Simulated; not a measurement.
**PaS (rocksalt): response to moved atoms and strain**

Aim: move atoms of PaS (rocksalt) or strain its cell, and read the forces, the stress and the rise in energy. The start comes from a prototype table, not from a measured structure.

Program: an electronic-structure code. Level of theory: DFT PBEsol, scalar-relativistic, plane waves, PAW. These are calculated values, not measurements.

### 1 The system as given

The structure is cubic, space group Fm-3m (No. 225). The conventional cell has a = 5.443 Å, b = 5.443 Å, c = 5.443 Å, α = 90.00°, β = 90.00°, γ = 90.00°. Around Pa (site symmetry m-3m) lie 6 S at 2.72 Å. S (site symmetry m-3m) has 6 Pa at 2.72 Å as nearest neighbours.

As a file:

```
Pa S
1.0
     0.00000    2.72132    2.72132
     2.72132    0.00000    2.72132
     2.72132    2.72132    0.00000
Pa S
1 1
Direct
  0.50000 0.50000 0.50000
  0.00000 0.00000 0.00000
```

This cell comes from an earlier session at PBEsol: 20.153 Å³/atom at 0.00 GPa, on a 10×10×10 mesh.

The changes: atom 2 (S) moved 0.2 Å along y; strain e5 = -0.01, atoms carried along.

### 2 Atom 2 (S) moved 0.2 Å along y

The input, input.yaml:

```yaml
crystal:
  lattice:
    - [0.0, 2.7213169195, 2.7213169195]
    - [2.7213169195, 0.0, 2.7213169195]
    - [2.7213169195, 2.7213169195, 0.0]
  atoms:
    - { symbol: Pa, position: [0.5, 0.5, 0.5], spin: 0.05 }
    - { symbol: S, position: [0.0367469144, -0.0367469144, 0.0367469144] }
basis:
  ecutwfc: 420
  ecutrho_ratio: 4
kpoints:
  mp_grid: { grid: [10, 10, 10] }
hamiltonian:
  xc: pbesol
scf:
  occupations: { method: gaussian, width: 0.05 }
  lower_state_search: "off"
output:
  forces: true
  stress: true
  eigenvalues: true
  populations: true
  write_density: true
  write_potential: true
  elf: true
  volumetric_format: npy
magnetization:
  spin_polarized: true
checkpoint:
  read: start.run
  write: ck
  compress: false
  write_wavefunctions: false
  write_every: 100000
```

start.run holds the converged state of the cell before the atoms were moved.

Run with:

```bash
dft run input.yaml --threads 4 --pin off --max-ram 4096MiB --backend cpu --events-out ev --progress --plain --runs-dir out
```

The log of the run, shortened:

```text
Warning: checkpoint.read: the run can stay near the saved state's solution: 1 site(s) moved relative to the saved geometry (max |Δs| = 3.675e-2 fractional); the SCF starts from the saved state under `checkpoint.density_extrapolation: transplant`, in force with no word given. A run without [...]
Warning: RAYON_NUM_THREADS=4 ignored (pool sized by the plan → 4); use --threads N
Pa: projections on atomic orbitals take those of the free atom [Xe 4f14 5d10] 5f2 6s2 6p6 6d1 7s2, of charge +0.00 (hamiltonian.pseudopotentials.projection_atoms); the dataset's partial waves leave at most 6.5e-5 of an orbital's norm unspanned inside its sphere
band count auto-derived: 19 (N_el = 19.0; filled up to band 10; 14 by the electrons, moments and atoms)
[...]
Pseudopotentials: kind: paw
Pseudopotential: Pa, paw, valence charge 13, recommended cutoff 420 eV (normal), Pa.paw
Pseudopotential: S, paw, valence charge 6, recommended cutoff 420 eV (normal), S.paw
Functional definition: PBEsol
[...]
Crystal: 2 atoms, lattice volume = 40.306 Å³
Basis set: ecut = 420 eV, 749 PW (Γ), exchange–correlation on 54×54×54 points (8 copies of the dense FFT grid, shifted against one another)
Bands: 19, of which v1, the nominal top of the filled ones, is band 10 counted from 1 (9 counted from 0)
Symmetry: 8 space group operations
Space group: I4mm (ITA 107), of the structure as read, at distance tolerance 3.4e-5 Å
Magnetic group: BNS 107.227 (UNI 887), of the structure as read, at distance tolerance 3.4e-5 Å
k-points: 102 of 1000 (time reversal used)
[...]
Starting moments: Σ|m| = 0.05 μB on 1 of 2 sites; this step starts from the density that it was given
[...]
spin=Collinear: Kerker preconditioning applied to the charge; magnetization (m = ρ↑ − ρ↓) channel mixes plain (no charge-response kernel on spin).
[...]
SCF iter   6: F=-14354.948467 eV  HF=-14354.948467 eV  |F-HF|=2.73e-8  |Δ(HF+E_count)|=   2.37e-8  Δρ=4.56e-6 (↑4.56e-6 ↓4.56e-6)  dr2=4.18e-8  dr2_m=3.54e-15  M=-0.000 μB ∫|m|=0.000 μB  ethr=5.26e-10  ⟨swp⟩=9.9  Hψ=23948  notcnv=0
WARN: the starting moments were not kept: the SCF closed with an absolute magnetisation of 1.6e-7 μB, where they sum to 0.05 μB in size (1 site). That is at most 0.1 of that sum. Measured as dr2_m measures the in/out step, that magnetisation stands 5.2e-15 eV from none, at or under the [...]
SCF converged after 6 iterations
Magnetization: -0.0000 μB (9.5000 up, 9.5000 down)
Absolute magnetization: 0.0000 μB (∫|ρ↑−ρ↓|, with the PAW one-centre terms)
Spin contamination: 0.0000 ħ² per cell (⟨S²⟩ above its minimum at these occupations)
Per-site moments (μB) at R_I (Å): [(-8.416517430167618e-8, 1.040043229379436), (3.3307812278371132e-9, 1.040043229379436)]
Free energy (F): -14354.948467 eV
[...]
E sigma→0 (E₀):  -14354.946860 eV
Entropy (-TS):   -0.003215 eV (-1.607 meV/atom)
Fermi energy:    16.803144 eV
[...]
--- Forces (eV/Å), atoms counted from 1 ---
  atom   1  Pa     0.00000000     2.36297626     0.00000000
  atom   2  S     -0.00000000    -2.36294858     0.00000000
[...]
--- Stress (GPa, compression-positive) ---
        0.263597      -0.000000       0.000000
       -0.000000       7.089863       0.000000
        0.000000       0.000000       0.263597
  P = ⅓ Tr σ = 2.5390 GPa (25.390 kbar)
--- Band table (eV; the first three rows and the last of 204) ---
  k-point 0 ↑: bands = ["-25.3476", "-1.6866", "-1.5396", "-1.5396", "1.7780", "12.4347", "12.4347", "12.5096", "16.2098", "16.3134", "16.3134", "16.6993", "17.5321", "17.5483", "18.1822", "18.1822", "18.2086", "18.3841", "19.6903"]
[...]
--- Löwdin populations: 2 sites ---
  site symbol       q [e]    m [muB]
     0     Pa     13.4030    -0.0000
     1      S      5.4886     0.0000
  spilling = 0.005706 (of n_electrons = 19.000000)
```

Run time: 4.5 s. Hardware: 4 threads of Arm Neoverse V2, shared host; peak memory 0.49 GiB.

Result: volume 20.153 Å³/atom, pressure 2.54 GPa, no gap, no moment left.

Forces on the atoms, as numbers:

```
atom  x (eV/Å)  y (eV/Å)  z (eV/Å)
 Pa1     0.000     2.363     0.000
  S2     0.000    -2.363     0.000
```

Axes a, b and c in the maps are those of this run's conventional cell (a, b, c = 3.849, 3.849, 5.443 Å).

Density in a lattice plane of the grid's cell (edges 3.85 and 5.44 Å, at 0.000 of the third edge), which holds Pa and S.

Values in e/Å³, 12 rows by 8 columns:
```
1.03 0.85 0.37 0.16 0.12 0.16 0.37 0.85
0.43 0.33 0.19 0.12 0.10 0.12 0.19 0.33
0.28 0.23 0.15 0.11 0.10 0.11 0.15 0.23
1.16 0.85 0.30 0.13 0.11 0.13 0.30 0.85
1.97 1.82 0.73 0.19 0.12 0.19 0.73 1.82
2.20 1.98 1.03 0.22 0.13 0.22 1.03 1.98
1.99 1.82 0.75 0.19 0.12 0.19 0.74 1.82
1.27 0.87 0.30 0.13 0.10 0.13 0.30 0.87
0.59 0.42 0.20 0.12 0.10 0.12 0.20 0.42
1.10 0.84 0.34 0.15 0.11 0.15 0.34 0.84
0.52 1.10 0.56 0.19 0.12 0.19 0.56 1.09
0.32 1.08 0.59 0.20 0.13 0.20 0.59 1.08
```
Columns run along the first of these edges and rows up along the second, over one cell in 8 and 12 even steps from the bottom left corner. Atoms in the plane (fractional): Pa at (0.00, 0.50), S at (0.00, 0.04).

ELF in the same plane.

Values, 12 rows by 8 columns:
```
0.75 0.82 0.70 0.33 0.20 0.33 0.70 0.82
0.57 0.54 0.41 0.30 0.27 0.30 0.41 0.53
0.14 0.14 0.17 0.24 0.29 0.24 0.17 0.14
0.66 0.64 0.32 0.17 0.22 0.17 0.33 0.64
0.30 0.68 0.62 0.15 0.16 0.15 0.62 0.68
0.02 0.38 0.71 0.18 0.16 0.18 0.70 0.38
0.30 0.66 0.64 0.19 0.20 0.19 0.64 0.66
0.65 0.54 0.26 0.19 0.27 0.19 0.26 0.54
0.40 0.33 0.24 0.25 0.29 0.24 0.24 0.33
0.78 0.81 0.65 0.32 0.22 0.32 0.65 0.81
0.13 0.66 0.79 0.35 0.16 0.35 0.79 0.66
0.02 0.63 0.80 0.35 0.15 0.35 0.80 0.63
```
Columns run along the first of these edges and rows up along the second, over one cell in 8 and 12 even steps from the bottom left corner. Atoms in the plane (fractional): Pa at (0.00, 0.50), S at (0.00, 0.04).

Both are smooth fields of the valence electrons: close to the nuclei they are not physical.

Outside the cores ELF peaks at 0.84 beside S, off the lines to its neighbours, 0.9 Å from S; 0.84 in the shell around S, 0.8 Å from S.

### 3 Strain e5 = -0.01, atoms carried along

The input, input.yaml:

```yaml
crystal:
  lattice:
    - [-0.0136065846, 2.7213169195, 2.7213169195]
    - [2.7077103349, 0.0, 2.7077103349]
    - [2.7213169195, 2.7213169195, -0.0136065846]
  atoms:
    - { symbol: Pa, position: [0.5, 0.5, 0.5], spin: 0.05 }
    - { symbol: S, position: [0.0, 0.0, 0.0] }
basis:
  ecutwfc: 420
  ecutrho_ratio: 4
kpoints:
  mp_grid: { grid: [10, 10, 10] }
hamiltonian:
  xc: pbesol
scf:
  occupations: { method: gaussian, width: 0.05 }
output:
  forces: true
  stress: true
  eigenvalues: true
  populations: true
magnetization:
  spin_polarized: true
```

Run with:

```bash
dft run input.yaml --threads 4 --pin off --max-ram 4096MiB --backend cpu --events-out ev --progress --plain --runs-dir out
```

The log of the run, shortened:

```text
Warning: where an SCF of this run starts from atoms to list the orders of its open shells, Pa (site 0, from 0) starts with 1.24 μB on its 5f shell, in the place of the 0.05 μB that the deck gives it: an open f shell starts with all that it can hold by Hund's first rule. To start from [...]
Warning: RAYON_NUM_THREADS=4 ignored (pool sized by the plan → 4); use --threads N
Pa: projections on atomic orbitals take those of the free atom [Xe 4f14 5d10] 5f2 6s2 6p6 6d1 7s2, of charge +0.00 (hamiltonian.pseudopotentials.projection_atoms); the dataset's partial waves leave at most 6.5e-5 of an orbital's norm unspanned inside its sphere
band count auto-derived: 19 (N_el = 19.0; filled up to band 10; 14 by the electrons, moments and atoms)
[...]
[... 4 set-up lines as earlier in the session ...]
[...]
Crystal: 2 atoms, lattice volume = 40.305 Å³
Basis set: ecut = 420 eV, 773 PW (Γ), exchange–correlation on 54×54×54 points (8 copies of the dense FFT grid, shifted against one another)
[...]
WARN: the starting moments were not kept: the SCF closed with an absolute magnetisation of 7.5e-7 μB, where they sum to 0.05 μB in size (1 site). That is at most 0.1 of that sum. Measured as dr2_m measures the in/out step, that magnetisation stands 2.5e-13 eV from none, at or under the [...]
SCF converged after 10 iterations
Magnetization: -0.0000 μB (9.5000 up, 9.5000 down)
Absolute magnetization: 0.0000 μB (∫|ρ↑−ρ↓|, with the PAW one-centre terms)
Spin contamination: 0.0000 ħ² per cell (⟨S²⟩ above its minimum at these occupations)
Per-site moments (μB) at R_I (Å): [(-6.149998693274508e-7, 1.12254322929375), (2.0712596679331473e-8, 1.12254322929375)]
Free energy (F): -14355.178560 eV
[...]
E sigma→0 (E₀):  -14355.177388 eV
Entropy (-TS):   -0.002343 eV (-1.171 meV/atom)
Fermi energy:    16.833297 eV
[...]
--- Forces (eV/Å), atoms counted from 1 ---
  atom   1  Pa     0.00000000    -0.00000000     0.00000000
  atom   2  S     -0.00000000    -0.00000000     0.00000000
[...]
--- Stress (GPa, compression-positive) ---
       -0.003775       0.000000       0.027879
        0.000000       0.027804      -0.000000
        0.027879      -0.000000      -0.003775
  P = ⅓ Tr σ = 0.0068 GPa (0.068 kbar)
--- Band table (eV; the first three rows and the last of 342) ---
  k-point 0 ↑: bands = ["-25.3349", "-1.5562", "-1.5419", "-1.5259", "1.7180", "12.6000", "12.6110", "12.6240", "16.1777", "16.2433", "16.3120", "16.6516", "17.5384", "17.5394", "18.1845", "18.1923", "18.2003", "18.5477", "19.5733"]
[...]
--- Löwdin populations: 2 sites ---
  site symbol       q [e]    m [muB]
     0     Pa     13.3860    -0.0000
     1      S      5.5078     0.0000
  spilling = 0.005589 (of n_electrons = 19.000000)
```

It took 6 s on 4 threads of Arm Neoverse V2, shared host; peak memory 0.56 GiB.

Result: volume 20.152 Å³/atom, pressure 0.01 GPa, metallic, no moment left.

### 4 Results

| change | change of free energy (meV/atom) | largest force (eV/Å) | largest change of stress (GPa) |
| --- | --- | --- | --- |
| atom 2 (S) moved 0.2 Å along y | 115.07 | 2.363 | 7.09 |
| strain e5 = -0.01, atoms carried along | 0.02 | 0.000 | 0.03 |

Moving atom 2 by 0.20 Å meets a restoring force of 2.363 eV/Å along the move, a force constant of about 11.8 eV/Å². The strain e5 = -0.01 changes that stress component by +0.03 GPa (compression positive), a ratio of 3 GPa; that is a secant over a finite strain with the atoms carried along, not the elastic constant. No change lowers the energy by more than 0.5 meV/atom; other distortions weren't tried. Spin–orbit coupling is left out, though the cell holds Pa; in elements this heavy it can shift levels and gaps by tenths of an eV. A run loses the moments it was seeded with; other starts can end magnetic.
